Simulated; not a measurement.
# CrHgF6: one geometry, two states

Aim: solve CrHgF6 (a strained cell with displaced atoms) from each of its saved states, at one geometry and mesh, and see which is lowest and how they differ.

Computed, not measured: unnamed code, DFT, PBE, with U_eff = 1.41 eV on Cr d, plane waves, PAW.

### 1 The system as given

Cell: a = 5.073 Å, b = 5.105 Å, c = 5.668 Å, α = 117.18°, β = 90.10°, γ = 117.60°. First neighbours, in Å: F1: 1 Hg at 1.69, 1 Cr at 1.83; F2: 1 Cr at 1.81, 1 Hg at 2.13; F3: 1 Cr at 1.85; F4: 1 Cr at 1.92; F5: 1 Cr at 1.98, 1 Hg at 2.20; F6: 1 Cr at 1.93; Cr7: 6 F at 1.81 to 1.98; Hg8: 4 F at 1.69 to 2.21.

As a file:

```
F Cr Hg
1.0
     5.07190    0.09736    0.05524
    -2.45163    4.47754    0.01558
    -0.00499   -2.97122    4.82681
F Cr Hg
6 1 1
Direct
  0.25426 0.91224 0.78707
  0.84933 0.05095 0.73345
  0.62211 0.54678 0.79561
  0.75540 0.16763 0.19478
  0.10570 0.81409 0.19243
  0.35459 0.41843 0.21188
  0.98001 0.97607 0.98097
  0.43777 0.98663 0.55692
```

The states: A, no atom with a moment over 0.3 μB (no spin polarisation); B, Cr7 up (collinear spin). Each run reads its own saved solution as saved_state.

### 2 State A: the run

input.yaml

```yaml
crystal:
  lattice:
    - [5.071896, 0.097365, 0.055242]
    - [-2.451628, 4.477543, 0.015584]
    - [-0.00499, -2.97122, 4.826814]
  atoms:
    - { symbol: F, position: [0.254262, 0.912244, 0.787073] }
    - { symbol: F, position: [0.849335, 0.050954, 0.733451] }
    - { symbol: F, position: [0.622112, 0.546776, 0.795605] }
    - { symbol: F, position: [0.755395, 0.167629, 0.194777] }
    - { symbol: F, position: [0.105702, 0.814088, 0.192435] }
    - { symbol: F, position: [0.354593, 0.418432, 0.211883] }
    - { symbol: Cr, position: [0.980007, 0.976073, 0.980966] }
    - { symbol: Hg, position: [0.43777, 0.986634, 0.556919] }
kpoints:
  mp_grid: { grid: [4, 5, 4], shift: [0.5, 0.5, 0.5] }
magnetization:
  spin_polarized: false
scf:
  occupations: { method: methfessel_paxton, width: 0.0622 }
  lower_state_search: "off"
  max_iter: 200
hamiltonian:
  pseudopotentials: { kind: paw }
  xc: pbe
  hubbard: { projectors: atomic, sites: [{ species: Cr, l: d, u_eff: 1.41 }] }
basis:
  ecutwfc: 420
  fft_grid_basis: typed
output:
  forces: true
  stress: true
  eigenvalues: true
  populations: true
  elf: true
  write_potential: true
  volumetric_format: npy
  dos:
    e_range: [-12, 8]
    de: 0.05
    projected: { site_lists: { Cr: [Cr], F: [F], Hg: [Hg] } }
checkpoint:
  read: saved_state
```

The log of the run, cut to the lines that bear on the results:

```text
Warning: checkpoint.read: basis.xc_grid differs: saved 1, current 2 (points along each axis for each point of the dense box; where the key is left out runs that use forces, runs that use the stress, dielectric runs by a finite field, finite-displacement phonons, runs of [...]
Warning: RAYON_NUM_THREADS=1 ignored (pool sized by the plan → 1); use --threads N
[...]
Pseudopotentials: kind: paw
Pseudopotential: F, paw, valence charge 7, recommended cutoff 420 eV (normal), F.paw
Pseudopotential: Cr, paw, valence charge 14, recommended cutoff 420 eV (normal), Cr.paw
Pseudopotential: Hg, paw, valence charge 20, recommended cutoff 420 eV (normal), Hg.paw
Functional definition: PBE
[...]
Crystal: 8 atoms, lattice volume = 111.406 Å³
Basis set: ecut = 420 eV, 2189 PW (Γ), exchange–correlation on 72×72×80 points (8 copies of the dense FFT grid, shifted against one another)
Bands: 46, of which v1, the nominal top of the filled ones, is band 38 counted from 1 (37 counted from 0)
Symmetry: 1 space group operations
Space group: P1 (ITA 1), of the structure as read, at distance tolerance 4.8e-5 Å
k-points: 40 of 80 (time reversal used)
[...]
SCF iter   1: F=—  HF=-22034.278417 eV  |F-HF|=—  |Δ(HF+E_count)|=         —  Δρ=1.53e-2  dr2=1.64e-2  ethr=2.17e-5  ⟨swp⟩=2.1  Hψ=9739  notcnv=0
[...]
SCF iter  56: F=-22034.558687 eV  HF=-22034.558687 eV  |F-HF|=5.35e-8  |Δ(HF+E_count)|=   3.93e-8  S|Δr|=    0.00e0  Δρ=1.56e-5  dr2=8.10e-8  ethr=1.32e-10  ⟨swp⟩=7.0  Hψ=9946  notcnv=0
[...]
SCF converged after 56 iterations
Stability not checked: this state was not tested for a lower state beside it, because cold or Methfessel-Paxton smearing, or corrected tetrahedra, fill the levels in a way that the test cannot read (fill_not_monotonic; see scf.lower_state_search)
Free energy (F): -22034.558687 eV
[...]
E sigma→0 (E₀):  -22034.558222 eV
Entropy (-TS):   -0.001858 eV (-0.232 meV/atom)
Fermi energy:    5.266899 eV
Step filling:    the computed levels leave a gap of 0.0087 eV = 0.1 smearing widths at the electron count; against every level under it full and every level over it empty, smearing changes F+E_penalty+E_count by +0.564 meV and its σ→0 estimate by +1.029 meV
[...]
--- Forces (eV/Å), atoms counted from 1 ---
  atom   1  F     -6.43653678   -10.26496076     9.61430437
  atom   2  F      1.94749575     0.53285875     0.23778616
  atom   3  F      0.27165500     1.36888740     0.73402448
  atom   4  F      1.68111183    -0.78039908    -0.22394215
  atom   5  F     -1.32985237     1.07803905    -1.24714438
  atom   6  F     -0.93391637    -0.93321518    -0.75646181
  atom   7  Cr    -1.27726393    -0.06774203     3.60325135
  atom   8  Hg     6.07726598     9.06656210   -11.96175224
[...]
--- Stress (GPa, compression-positive) ---
       10.768089       9.518545     -11.553118
        9.518512      15.953005     -16.045729
      -11.553114     -16.045778      19.240142
  P = ⅓ Tr σ = 15.3204 GPa (153.204 kbar)
--- Band table (eV; the first three rows and the last of 40) ---
[...]
Occupation matrices written to <dir>
--- Löwdin populations: 8 sites ---
  site symbol       q [e]
     0      F      7.4574
     1      F      7.4653
     2      F      7.4730
     3      F      7.4559
     4      F      7.5079
     5      F      7.4818
     6     Cr     12.4454
     7     Hg     18.3713
  spilling = 0.004501 (of n_electrons = 76.000000)
```

Run time: 48 s. Hardware: 1 thread of an x86-64 CPU, shared host; peak memory 0.59 GiB.

### 3 What state A looks like

States per cell by energy window, from dos.tsv and pdos.tsv (tetrahedra; eV from the Fermi level):

```tsv
from	to	total	Cr d	F p	Hg d
-8.0	-7.0	3.89	0.23	2.34	1.05
-7.0	-6.0	2.66	0.14	1.31	1.16
-6.0	-5.0	6.86	0.71	5.04	0.94
-5.0	-4.0	8.32	0.63	6.09	1.43
-4.0	-3.0	10.05	0.31	8.21	1.39
-3.0	-2.0	6.19	0.10	5.28	0.76
-2.0	-1.0	2.00	0.10	1.02	0.79
-1.0	0.0	1.65	1.22	0.33	0.01
0.0	1.0	4.35	3.17	0.97	0.06
1.0	2.0	1.58	0.92	0.32	0.01
2.0	3.0	2.61	1.56	0.66	0.04
3.0	4.0	1.78	0.20	0.41	0.02
4.0	5.0	0.03	0.00	0.01	0.00
```

Gathered by element (positive charge: electrons given up): Löwdin charges also hold the electrons that the projection spills.

```tsv
element	atoms	Löwdin charge (e)
F	6	-0.51 to -0.46
Cr	1	+1.55
Hg	1	+1.63
```

Löwdin charges rest on a small set of atomic orbitals that misses 0.5 % of the electrons, so they need not add up to the cell's charge and can differ from Bader's even in sign.

Eigenvalues of the corrected shells' occupation matrices:

```tsv
atom	shell	spin	eigenvalues
Cr7	d	each	0.44 0.44 0.48 0.59 0.64
```

### 4 State B: the run

input.yaml: that of step 2 with these lines changed.

```diff
@@ -17,3 +17,3 @@
 magnetization:
-  spin_polarized: false
+  spin_polarized: true
 scf:
@@ -33,2 +33,3 @@
   eigenvalues: true
+  bader: true
   populations: true
```

The log of the run, cut to the lines that bear on the results:

```text
Warning: checkpoint.read: basis.xc_grid differs: saved 1, current 2 (points along each axis for each point of the dense box; where the key is left out runs that use forces, runs that use the stress, dielectric runs by a finite field, finite-displacement phonons, runs of [...]
Warning: RAYON_NUM_THREADS=1 ignored (pool sized by the plan → 1); use --threads N
band count auto-derived: 48 (N_el = 76.0; filled up to band 38; 46 by the electrons, moments and atoms)
[...]
Pseudopotentials: kind: paw
Pseudopotential: F, paw, valence charge 7, recommended cutoff 420 eV (normal), F.paw
Pseudopotential: Cr, paw, valence charge 14, recommended cutoff 420 eV (normal), Cr.paw
Pseudopotential: Hg, paw, valence charge 20, recommended cutoff 420 eV (normal), Hg.paw
Functional definition: PBE
[...]
Crystal: 8 atoms, lattice volume = 111.406 Å³
Basis set: ecut = 420 eV, 2189 PW (Γ), exchange–correlation on 72×72×80 points (8 copies of the dense FFT grid, shifted against one another)
[...]
--- Stress (GPa, compression-positive) ---
       12.042849       9.568214     -11.381523
        9.568216      17.120256     -16.114092
      -11.381557     -16.114019      20.244461
  P = ⅓ Tr σ = 16.4692 GPa (164.692 kbar)
--- Band table (eV; the first three rows and the last of 80) ---
[...]
Occupation matrices written to <dir>
--- Löwdin populations: 8 sites ---
  site symbol       q [e]    m [muB]
     0      F      7.4726     0.0061
     1      F      7.4868     0.0221
     2      F      7.4892     0.0055
     3      F      7.4660    -0.0253
     4      F      7.5222    -0.0139
     5      F      7.4997    -0.0116
     6     Cr     12.3532     1.9530
     7     Hg     18.3541    -0.0194
  spilling = 0.004688 (of n_electrons = 76.000000)
--- Bader charges: 8 sites ---
  site symbol  charge [e]  shift [e]    m [muB]
     0      F     -0.5787     0.0074     0.0148
     1      F     -0.6050     0.0010     0.0255
     2      F     -0.6083     0.0004     0.0125
     3      F     -0.5973     0.0005    -0.0190
     4      F     -0.6228     0.0003    -0.0065
     5      F     -0.6142     0.0004    -0.0058
     6     Cr      2.1671     0.0042     2.0006
     7     Hg      1.4593     0.0051    -0.0220
  estimated error of the sums over rays = 3.9e-4 e
```

It took 1.9 min on 1 thread of an x86-64 CPU, shared host; peak memory 0.75 GiB.

### 5 State B: levels and charges

Counts of states in windows (eV from the Fermi level; tetrahedra), total and projected:

```tsv
from	to	total	up	down	Cr d	F p	Hg d
-8.0	-7.0	4.00	2.00	2.00	0.14	2.19	1.62
-7.0	-6.0	3.64	2.00	1.64	0.24	2.16	1.00
-6.0	-5.0	3.25	1.88	1.37	0.27	1.67	1.22
-5.0	-4.0	6.21	3.17	3.03	0.78	4.32	0.95
-4.0	-3.0	8.34	3.97	4.37	0.68	6.08	1.39
-3.0	-2.0	10.09	4.90	5.17	0.33	8.18	1.40
-2.0	-1.0	6.82	3.40	3.42	0.18	5.70	0.86
-1.0	0.0	3.67	2.67	1.00	1.09	1.69	0.74
0.0	1.0	1.00	1.00	0.00	0.62	0.30	0.03
1.0	2.0	1.00	0.00	1.00	0.78	0.17	0.01
2.0	3.0	4.04	2.00	2.04	2.81	0.85	0.04
3.0	4.0	2.12	0.12	2.00	1.24	0.45	0.02
```

On the mesh the valence top lies at -0.14 eV and the conduction bottom at 0.14 eV on this scale.

By element, from the tables in the log (a charge is positive for electrons lost): Löwdin charges also hold the electrons that the projection spills.

```tsv
element	atoms	Bader charge (e)	Bader volume (Å³)	Löwdin charge (e)	Bader moment, size (μB)
F	6	-0.62 to -0.58	11.6 to 15.8	-0.52 to -0.47	0.01 to 0.03
Cr	1	+2.17	7.3	+1.65	2.00
Hg	1	+1.46	17.5	+1.65	0.02
```

Löwdin charges rest on a small set of atomic orbitals that misses 0.5 % of the electrons, so they need not add up to the cell's charge and can differ from Bader's even in sign.

Eigenvalues of the corrected shells' occupation matrices:

```tsv
atom	shell	spin	eigenvalues
Cr7	d	up	0.46 0.49 0.52 0.97 0.97
Cr7	d	down	0.24 0.25 0.29 0.42 0.44
```

The main site moments: Cr7 up.

### 6 Comparison

```tsv
state	free energy (meV/atom)	largest site moment (μB)	size of the net moment (μB/cell)	gap (eV)	pressure (GPa)	largest force (eV/Å)	SCF cycles
A	176.3	–	–	metal	15.3	16.19	56
B	0.0	1.67	2.00	0.28	16.5	16.23	10
```

What this shows: State B lies lowest, 176.3 meV per atom under state A. They differ in kind: A is a metal, B is gapped. The atoms are far from rest (forces to 16.2 eV/Å), so order and character hold for this geometry alone. At the same volume their pressures differ by 1.1 GPa, the state with the larger moments having the higher pressure, so it wants the larger volume. Not all runs allow spin: where it is off, the gap in energy is mostly the cost of forbidding moments, not two ends of one search.

Keep in mind: the k mesh is coarse for a cell without a gap; atoms or cell far from equilibrium.
